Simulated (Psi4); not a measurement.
# UTPSS/6-311+G(d,p) run of AlClOF (SMILES [O][Al]([F])[Cl])

What is the vertical doublet–quartet gap of AlClOF at UTPSS/6-311+G**? 

The calculation is run with Psi4 1.11.

6 further runs of the same task are left out: 6 that didn't finish.

## Step 1: Starting point

AlClOF has 4 atoms, charge 0, and is taken as a doublet. As SMILES, `[O][Al]([F])[Cl]`. Geometry: relaxed at PBE0-D4/def2-TZVP.

Bond lengths: O1–Al2 1.724 Å, Al2–F3 1.632 Å, Al2–Cl4 2.063 Å. Angles: O1–Al2–F3 118.6°, O1–Al2–Cl4 118.4°, F3–Al2–Cl4 122.9°.

## Step 2: Energy and forces at UTPSS/6-311+G(d,p)

The input, calc.inp:

```
memory 1600 mb

molecule {
  0 2
  O
  Al 1 r2
  F 2 r3 1 a3
  Cl 2 r4 3 a4 1 d4

  r2 = 1.724203
  r3 = 1.632232
  a3 = 118.6296
  r4 = 2.063216
  a4 = 122.92589
  d4 = -179.99948
  units angstrom
  symmetry c1
}

set globals {
  basis 6-311+G**
  reference uks
  puream true
  e_convergence 1e-09
  d_convergence 1e-08
  scf_type pk
  dft_radial_points 99
  dft_spherical_points 590
  maxiter 200
}

energy_value, wavefunction = gradient("tpss", return_wfn=True)
oeprop(wavefunction, "DIPOLE", "QUADRUPOLE", "MULLIKEN_CHARGES", title="TPSS")
```

Launch:

```sh
psi4 -n 1 calc.inp calc.out
```

calc.out (excerpt; [...] marks lines left out):

```text
[...]
  Running in c1 symmetry.
[...]
  Nuclear repulsion =  186.705670359518507
[...]
  Multiplicity = 2
[...]
  Nalpha       = 24
  Nbeta        = 23
[...]
    Number of basis functions: 104
[...]
   @UKS iter   1:  -877.14831307328438    1.12827e-01   1.17474e-02 DIIS/ADIIS
[...]
   @UKS iter  17:  -877.92019484731600   -3.97904e-12   7.65623e-09 DIIS
[...]
   @S^2 Observed:                7.528698667E-01
[...]
    Orbital Energies [Eh]
    ---------------------
    Alpha Occupied:
       1A   -101.034907     2A    -55.682436     3A    -24.408550
       4A    -18.957284     5A     -9.272566     6A     -7.050668
       7A     -7.045774     8A     -7.045696     9A     -4.052289
      10A     -2.625185    11A     -2.620759    12A     -2.619184
      13A     -1.111126    14A     -0.927538    15A     -0.790080
      16A     -0.449195    17A     -0.408551    18A     -0.392196
      19A     -0.391047    20A     -0.377124    21A     -0.354718
      22A     -0.335370    23A     -0.324629    24A     -0.318886
    Alpha Virtual:
      25A     -0.082098    26A     -0.044809    27A      0.014866
[...]
  @UKS Final Energy:  -877.92019484731600
   => Energetics <=
    Nuclear Repulsion Energy =            186.7056703595185070
    One-Electron Energy =               -1587.5387403393535806
    Two-Electron Energy =                 589.0103785838211934
    DFT Exchange-Correlation Energy =     -66.0975034513021029
    Empirical Dispersion Energy =           0.0000000000000000
    VV10 Nonlocal Energy =                  0.0000000000000000
    Total Energy =                       -877.9201948473159973
[...]
  -Total Gradient:
     Atom            X                  Y                   Z
    ------   -----------------  -----------------  -----------------
       1        0.000000113983    -0.001025833438     0.011977096995
       2       -0.000000299744    -0.014447443944     0.002748305672
       3        0.000000133751     0.021456735361    -0.012071600238
       4        0.000000052649    -0.005979693154    -0.002611754110
[...]
 Multipole Moments:
 ------------------------------------------------------------------------------------
     Multipole            Electronic (a.u.)      Nuclear  (a.u.)        Total (a.u.)
 ------------------------------------------------------------------------------------
 L = 1.  Multiply by 2.5417464519 to convert [e a0] to [Debye]
 Dipole X            :         -0.0000109            0.0000014           -0.0000095
 Dipole Y            :         -0.5808184            0.7299738            0.1491555
 Dipole Z            :          1.2515512           -1.0246791            0.2268721
 Magnitude           :                                                    0.2715112
 L = 2.  Multiply by 1.3450342976 to convert [e a0^2] to [Debye ang]
 Quadrupole XX       :        -23.2576515            0.0000000          -23.2576515
 Quadrupole XY       :         -0.0013764            0.0013667           -0.0000097
[...]
  Mulliken Charges: (a.u.)
   Center  Symbol    Alpha    Beta     Spin     Total
       1     O     4.58575  3.61399  0.97176 -0.19974
       2    AL     6.18309  6.20434 -0.02125  0.61257
       3     F     4.62153  4.60864  0.01289 -0.23016
       4    CL     8.60964  8.57303  0.03661 -0.18267
   Total alpha = 24.00000, Total beta = 23.00000, Total charge =  0.00000
    Psi4 run time: 0:01:19.76
```

Run time: 82 s. Hardware: 1 thread of Intel Xeon Platinum 8488C (Sapphire Rapids), shared host; peak memory 0.69 GiB.

## Step 3: The quartet, same level

The input, job.inp:

```
memory 1600 mb

molecule m {
  0 4
  O
  Al 1 r2
  F 2 r3 1 a3
  Cl 2 r4 3 a4 1 d4

  r2 = 1.724203
  r3 = 1.632232
  a3 = 118.6296
  r4 = 2.063216
  a4 = 122.92589
  d4 = -179.99948
  symmetry c1
  no_reorient
  no_com
}

set {
  reference            uks
  puream               true
  e_convergence        1e-09
  d_convergence        1e-08
  scf_type             pk
  dft_radial_points    99
  dft_spherical_points 590
  maxiter              200
}

e, wfn = gradient('tpss/6-311+G**', return_wfn=True)
oeprop(wfn, 'MULLIKEN_CHARGES', 'QUADRUPOLE', 'DIPOLE')
```

Launch:

```sh
psi4 -i job.inp -o job.out -n 1
```

job.out (excerpt; [...] marks lines left out):

```text
[...]
  Running in c1 symmetry.
[...]
  Nuclear repulsion =  186.705670359518507
[...]
  Multiplicity = 4
[...]
  Nalpha       = 25
  Nbeta        = 22
[...]
    Number of basis functions: 104
[...]
   @UKS iter   1:  -876.52457499547518    7.36582e-01   1.29707e-02 ADIIS/DIIS
[...]
   @UKS iter  24:  -877.70302926835961   -6.70752e-12   3.49608e-09 DIIS
[...]
   @S^2 Observed:                3.756734445E+00
[...]
  @UKS Final Energy:  -877.70302926835961
   => Energetics <=
    Nuclear Repulsion Energy =            186.7056703595185070
    One-Electron Energy =               -1586.3486965212116502
    Two-Electron Energy =                 587.9458230007101065
    DFT Exchange-Correlation Energy =     -66.0058261073765777
    Empirical Dispersion Energy =           0.0000000000000000
    VV10 Nonlocal Energy =                  0.0000000000000000
    Total Energy =                       -877.7030292683596144
[...]
  -Total Gradient:
     Atom            X                  Y                   Z
    ------   -----------------  -----------------  -----------------
       1       -0.000000651902    -0.004159522569     0.082126299140
       2        0.000002276655     0.012136556528    -0.039519989099
       3       -0.000000669136     0.041125763747    -0.020996069891
       4       -0.000000955369    -0.049102268735    -0.021568779982
[...]
 Multipole Moments:
 ------------------------------------------------------------------------------------
     Multipole            Electronic (a.u.)      Nuclear  (a.u.)        Total (a.u.)
 ------------------------------------------------------------------------------------
 L = 1.  Multiply by 2.5417464519 to convert [e a0] to [Debye]
 Dipole X            :          0.0000317            0.0000014            0.0000331
 Dipole Y            :         -0.0956506            0.7299738            0.6343232
 Dipole Z            :          0.6820072           -1.0246791           -0.3426719
 Magnitude           :                                                    0.7209646
 L = 2.  Multiply by 1.3450342976 to convert [e a0^2] to [Debye ang]
 Quadrupole XX       :        -27.2988302            0.0000000          -27.2988302
 Quadrupole XY       :         -0.0013996            0.0013667           -0.0000329
[...]
```

Wall time 1.9 min (1 thread of Intel Xeon Platinum 8488C (Sapphire Rapids), shared host); peak memory 0.68 GiB.

## Step 4: What came out

At UTPSS/6-311+G**:

```
                                        quantity          value
                           doublet: total energy  -877.92019 Eh
                          doublet: dipole moment         0.69 D
     doublet: HOMO energy (highest over α and β)       -8.17 eV
      doublet: LUMO energy (lowest over α and β)       -6.67 eV
                                   doublet: ⟨S²⟩          0.753
               doublet: largest force on an atom     1.266 eV/Å
                           quartet: total energy  -877.70303 Eh
                          quartet: dipole moment         1.83 D
     quartet: HOMO energy (highest over α and β)       -3.18 eV
                                   quartet: ⟨S²⟩          3.757
               quartet: largest force on an atom     4.229 eV/Å
vertical energy of the quartet above the doublet       5.909 eV
```

At this shape the quartet lies 5.91 eV (570 kJ/mol) above the doublet. The largest force (doublet) is 1.27 eV/Å: the shape isn't a stationary point for this species at this level. Mulliken charges (doublet) run from -0.23 on F3 to +0.61 on Al2; in a basis this large or diffuse they mean little. Mulliken charges (quartet) run from -1.15 on Al2 to +0.68 on Cl4; in a basis this large or diffuse they mean little.
